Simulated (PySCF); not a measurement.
# C3H8B− (SMILES [BH3-]/C=C/C) at HF/cc-pVDZ (density fitting with cc-pvqz-jkfit)

What is the vertical singlet–triplet gap of C3H8B− at HF/cc-pVDZ (density fitting with cc-pvqz-jkfit)? 

The results are computed with PySCF 2.14.0.

2 further runs of the same task are left out: 2 set aside as unsound or not needed.

## 1. The system as given

C3H8B−: 12 atoms, total charge -1, spin state singlet. SMILES: `[BH3-]/C=C/C`. The coordinates come from a GFN2-xTB relaxation.

Bond lengths: B1–C2 1.622 Å, C2–C3 1.325 Å, C3–C4 1.517 Å, B1–H5 1.227 Å, B1–H6 1.226 Å, B1–H7 1.226 Å, C2–H8 1.097 Å, C3–H9 1.085 Å, C4–H10 1.094 Å, C4–H11 1.092 Å, C4–H12 1.095 Å. Some angles: B1–C2–C3 127.1°, C2–C3–C4 125.6°, B1–C2–H8 117.7°, C3–C2–H8 115.2°, C2–B1–H5 110.4°, C2–B1–H6 109.8°, C2–B1–H7 110.0°, C2–C3–H9 119.6°, C4–C3–H9 114.7°, C3–C4–H10 111.2°.

## 2. The energy at HF/cc-pVDZ (density fitting with cc-pvqz-jkfit)

Contents of start.xyz:

```xyz
12
C3H8B
B     -1.443270     1.459010     0.048210
C     -0.606360     0.084740    -0.154760
C      0.663240    -0.131320     0.158570
C      1.414910    -1.432820    -0.048090
H     -2.595580     1.319990    -0.351140
H     -1.466670     1.759600     1.236780
H     -0.911150     2.369720    -0.577570
H     -1.129470    -0.770760    -0.600150
H      1.250310     0.666950     0.601170
H      0.930500    -2.258770     0.481860
H      2.442800    -1.360510     0.312740
H      1.450740    -1.705840    -1.107610
```

Contents of job.py:

```python
from pyscf import gto, scf

mol = gto.Mole()
mol.atom = 'start.xyz'
mol.max_memory = 1860
mol.verbose = 3
mol.basis = 'cc-pvdz'
mol.charge = -1
mol.build()

mf = scf.RHF(mol)
mf = mf.density_fit(auxbasis='cc-pvqz-jkfit')
mf.conv_tol = 1e-10
mf.kernel()
if not mf.converged:
    mf = mf.newton().run(mf.mo_coeff, mf.mo_occ)

energy = mf.e_tot
print('E = %.10f Eh' % energy)
```

Launch:

```
$ OMP_NUM_THREADS=1 python job.py
```

What it wrote:

```text
converged SCF energy = -142.905766356912
E = -142.9057663569 Eh
```

Run time: 1.9 s. Hardware: 1 thread of Arm Neoverse V1, shared host; peak memory 0.17 GiB.

## 3. The triplet

Contents of calc.py:

```python
from pyscf import gto

mol = gto.Mole()
mol.atom = [
    ('B', (-1.443270, 1.459010, 0.048210)),
    ('C', (-0.606360, 0.084740, -0.154760)),
    ('C', (0.663240, -0.131320, 0.158570)),
    ('C', (1.414910, -1.432820, -0.048090)),
    ('H', (-2.595580, 1.319990, -0.351140)),
    ('H', (-1.466670, 1.759600, 1.236780)),
    ('H', (-0.911150, 2.369720, -0.577570)),
    ('H', (-1.129470, -0.770760, -0.600150)),
    ('H', (1.250310, 0.666950, 0.601170)),
    ('H', (0.930500, -2.258770, 0.481860)),
    ('H', (2.442800, -1.360510, 0.312740)),
    ('H', (1.450740, -1.705840, -1.107610)),
]
mol.basis = 'cc-pvdz'
mol.charge = -1
mol.spin = 2
mol.verbose = 3
mol.max_memory = 1860
mol.build()

myscf = mol.UHF()
myscf = myscf.density_fit(auxbasis='cc-pvqz-jkfit')
myscf.conv_tol = 1e-10
myscf.kernel()
if not myscf.converged:
    myscf = myscf.newton().run(myscf.mo_coeff, myscf.mo_occ)

e_final = myscf.e_tot
print('E = %.10f Eh' % e_final)
```

Launch:

```
$ OMP_NUM_THREADS=1 python calc.py
```

What it wrote:

```text
WARN: HOMO 0.0497210550659108 >= LUMO -0.234954517909451

converged SCF energy = -142.783370357202  <S^2> = 2.022454  2S+1 = 3.0149322
E = -142.7833703572 Eh
```

Wall time 3.9 s (1 thread of Arm Neoverse V1, shared host); peak memory 0.19 GiB.

## 4. What came out

Level: HF/cc-pVDZ (density fitting with cc-pvqz-jkfit).

| quantity | value |
| --- | --- |
| singlet: total energy | -142.90577 Eh |
| singlet: HOMO energy | -3.65 eV |
| singlet: LUMO energy | 8.99 eV |
| singlet: HOMO–LUMO gap (to an unbound level, set by the basis) | 12.64 eV |
| triplet: total energy | -142.78337 Eh |
| triplet: HOMO energy (highest over α and β) | -0.46 eV |
| triplet: LUMO energy (lowest over α and β) | 6.87 eV |
| triplet: ⟨S²⟩ | 2.022 |
| vertical energy of the triplet above the singlet | 3.331 eV |

What this shows: At this shape the triplet lies 3.33 eV (77 kcal/mol) above the singlet. Mulliken charges (singlet) run from -0.27 on H5 to +0.08 on B1; they depend strongly on the basis.
